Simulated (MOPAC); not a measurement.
# CH4AlBrO2 (SMILES C[O][Al]([OH])[Br]): PM6-D3

What is the vertical ionisation energy of CH4AlBrO2 at PM6-D3? 

The calculation is run with MOPAC 23.2.5.

4 further runs of the same task are left out: 4 set aside as unsound or not needed.

### 1 The molecule

CH4AlBrO2: 9 atoms, total charge 0, spin state singlet. SMILES: `C[O][Al]([OH])[Br]`. The shape was relaxed beforehand at PM6-D3. This is one conformer, not always the lowest.

Bond lengths: C1–O2 1.447 Å, O2–Al3 1.721 Å, Al3–O4 1.725 Å, Al3–Br5 2.248 Å, C1–H6 1.097 Å, C1–H7 1.101 Å, C1–H8 1.097 Å, O4–H9 0.993 Å. Some angles: C1–O2–Al3 112.9°, O2–Al3–O4 122.3°, O2–Al3–Br5 119.5°, O4–Al3–Br5 118.2°, O2–C1–H6 112.4°, O2–C1–H7 102.1°, O2–C1–H8 112.4°, Al3–O4–H9 112.0°, H6–C1–H7 109.3°, H6–C1–H8 111.1°.

### 2 The harmonic vibrations at PM6-D3

Input file mol.mop:

```
PM6-D3 FORCE THERMO AUX(PRECISION=6) THREADS=1
CH4AlBrO2

C      0.313534 1    -1.203659 1    -0.925970 1
O      0.052618 1    -0.816764 1     0.443645 1
Al    -0.144278 1     0.882442 1     0.633319 1
O     -0.464421 1     1.607664 1     2.165137 1
Br     0.017297 1     2.222823 1    -1.164514 1
H      1.255561 1    -0.788234 1    -1.304939 1
H      0.406405 1    -2.297555 1    -0.842150 1
H     -0.521755 1    -0.961361 1    -1.594694 1
H     -0.550048 1     2.594280 1     2.098897 1
```

On the command line:

```bash
$ mopac mol.mop
```

mol.out:

```text
MOPAC v23.2.5
PM6-D3 CALCULATION RESULTS
[...]
           Empirical Formula: C H4 O2 Al Br  =     9 atoms
      MOLECULAR POINT GROUP   :   Cs
[...]
 DIPOLE           X         Y         Z       TOTAL
 POINT-CHG.    -1.404     0.035    -0.000     1.404
 HYBRID         0.030     0.671     0.000     0.672
 SUM           -1.373     0.706    -0.000     1.544
          GRADIENT NORM =   0.00497
[...]
          ZERO POINT ENERGY      32.432 KCAL/MOL
[...]
 FREQUENCY            76.49         C 1 -- H 8         +21.4% (611.9%)     66.0%
[...]
 FREQUENCY           107.59         C 1 -- Al3         +23.2% (577.6%)      0.7%
[...]
 FREQUENCY          2541.88         O 4 -- H 9         +99.7% ( 99.9%)     97.8%
[...]
 FREQUENCY          2663.88         C 1 -- H 8         +48.6% ( 72.2%)     97.9%
[...]
 FREQUENCY          2669.43         C 1 -- H 7         +54.0% ( 76.0%)     99.5%
[...]
 FREQUENCY          2751.58         C 1 -- H 7         +45.4% ( 64.9%)     97.4%
[...]
   TEMP. (K)   PARTITION FUNCTION   H.O.F.    ENTHALPY  HEAT CAPACITY ENTROPY
                                   KCAL/MOL   CAL/MOLE    CAL/K/MOL  CAL/K/MOL
 298.00  VIB.     0.8277D+02                  2844.2263    16.5120    18.3200
         ROT.     0.3593D+06                   888.2803     2.9808    28.4007
         INT.     0.2974D+08                  3732.5066    19.4928    46.7207
         TRA.     0.1864D+28                  1480.4672     4.9680    41.0207
         TOT.                     -173.206    5212.9737    24.4608    87.7414
 200.00  VIB.     0.1581D+02                  1406.5833    12.8207    12.5187
         ROT.     0.1975D+06                   596.1613     2.9808    27.2120
[...]
           FORCE CONSTANT IN CARTESIAN COORDINATES (Millidynes/A)
    ATOM   CHEMICAL       X               Y               Z
   NUMBER   SYMBOL  FORCE CONSTANT  FORCE CONSTANT  FORCE CONSTANT
      1       C        6.524126        6.363069        6.104908
      2       O        6.160435        5.854144        0.516910
      3      Al        7.552470        6.651963        0.705975
      4       O        5.962451        3.446862        0.154267
      5      Br        1.197790        1.993329        0.054572
      6       H        1.311927        1.164500        2.896875
      7       H        0.973112        3.882081        0.526989
      8       H        1.311375        1.163985        2.897943
      9       H        1.103994        3.229545        0.050621
[...]
 * JOB ENDED NORMALLY *
[...]
```

Wall time 0.22 s (1 thread of Intel Xeon Platinum 8375C at 2.90GHz (Ice Lake), shared host).

### 3 The doublet cation: the energy at PM6-D3

Input file input.mop:

```
PM6-D3 CHARGE=1 UHF DOUBLET DISP 1SCF AUX(PRECISION=6) T=10M THREADS=1
CH4AlBrO2

C 0.313534 1 -1.203659 1 -0.925970 1
O 0.052618 1 -0.816764 1 0.443645 1
Al -0.144278 1 0.882442 1 0.633319 1
O -0.464421 1 1.607664 1 2.165137 1
Br 0.017297 1 2.222823 1 -1.164514 1
H 1.255561 1 -0.788234 1 -1.304939 1
H 0.406405 1 -2.297555 1 -0.842150 1
H -0.521755 1 -0.961361 1 -1.594694 1
H -0.550048 1 2.594280 1 2.098897 1
```

On the command line:

```bash
$ mopac input.mop
```

input.out:

```text
MOPAC v23.2.5
PM6-D3 CALCULATION RESULTS
[...]
           Empirical Formula: C H4 O2 Al Br  =     9 atoms
      MOLECULAR POINT GROUP   :   Cs
[...]
     SCF FIELD WAS ACHIEVED
[...]
                              SUM =         62.79677 KCAL/MOL = FINAL HEAT OF FORMATION
          TOTAL ENERGY            =      -1032.87776 EV
          ELECTRONIC ENERGY       =      -2857.45630 EV
          CORE-CORE REPULSION     =       1824.57854 EV
          COSMO AREA              =        133.61 SQUARE ANGSTROMS
          COSMO VOLUME            =        126.25 CUBIC ANGSTROMS
          IONIZATION POTENTIAL    =         15.204934 EV
          ALPHA SOMO LUMO (EV)    =        -15.209 -5.757
          BETA  SOMO LUMO (EV)    =        -15.205 -9.676
          NO. OF ALPHA ELECTRONS  =         15
          NO. OF BETA  ELECTRONS  =         14
          MOLECULAR WEIGHT        =        154.9269         POINT GROUP:  Cs
[...]
                             CARTESIAN COORDINATES
   1    C        0.313534000    -1.203659000    -0.925970000
   2    O        0.052618000    -0.816764000     0.443645000
   3   Al       -0.144278000     0.882442000     0.633319000
   4    O       -0.464421000     1.607664000     2.165137000
   5   Br        0.017297000     2.222823000    -1.164514000
   6    H        1.255561000    -0.788234000    -1.304939000
   7    H        0.406405000    -2.297555000    -0.842150000
   8    H       -0.521755000    -0.961361000    -1.594694000
   9    H       -0.550048000     2.594280000     2.098897000
           Empirical Formula: C H4 O2 Al Br  =     9 atoms
      MOLECULAR POINT GROUP   :   Cs
[...]
              NET ATOMIC CHARGES AND DIPOLE CONTRIBUTIONS
  ATOM NO.   TYPE          CHARGE      No. of ELECS.   s-Pop       p-Pop       d-Pop
    1          C          -0.288060        4.2881     1.12870     3.15936
    2          O           0.072343        5.9277     1.88099     4.04667
    3         Al           0.958728        2.0413     0.78200     1.17901     0.08027
    4          O          -0.595720        6.5957     1.82308     4.77264
    5         Br          -0.244241        7.2442     1.98507     5.25423     0.00494
    6          H           0.257441        0.7426     0.74256
    7          H           0.226331        0.7737     0.77367
    8          H           0.257347        0.7427     0.74265
    9          H           0.355830        0.6442     0.64417
 DIPOLE           X         Y         Z       TOTAL
 POINT-CHG.     0.785    -8.133     0.067     8.171
 HYBRID        -0.027     0.450    -0.102     0.462
 SUM            0.757    -7.683    -0.036     7.720
[...]
                    (S**2)  =    0.765037
[...]
 * JOB ENDED NORMALLY *
[...]
```

Run time: 0.04 s. Hardware: 1 thread of Intel Xeon Platinum 8375C at 2.90GHz (Ice Lake), shared host.

### 4 Results

At PM6-D3:

| quantity | value |
| --- | --- |
| run 2, PM6-D3: heat of formation | -173.2 kcal/mol |
| run 2, PM6-D3: lowest harmonic wavenumber | 76 cm⁻¹ |
| run 2, PM6-D3: highest harmonic wavenumber | 2752 cm⁻¹ |
| run 2, PM6-D3: zero-point energy | 135.7 kJ/mol |
| doublet cation: total energy | -37.95756 Eh |
| doublet cation: HOMO energy (over α and β) | -15.21 eV |
| doublet cation: LUMO energy (over α and β) | -9.68 eV |
| doublet cation: dispersion energy | -8.28 kJ/mol |
| doublet cation: heat of formation | 62.8 kcal/mol |
| doublet cation: ⟨S²⟩ | 0.765 |
| vertical ionisation energy (to the doublet cation) | 10.234 eV |

What this shows: Removing an electron at fixed nuclei costs 10.23 eV (987 kJ/mol). All 21 modes (run 2, PM6-D3) are real, so the shape is a minimum at this level.
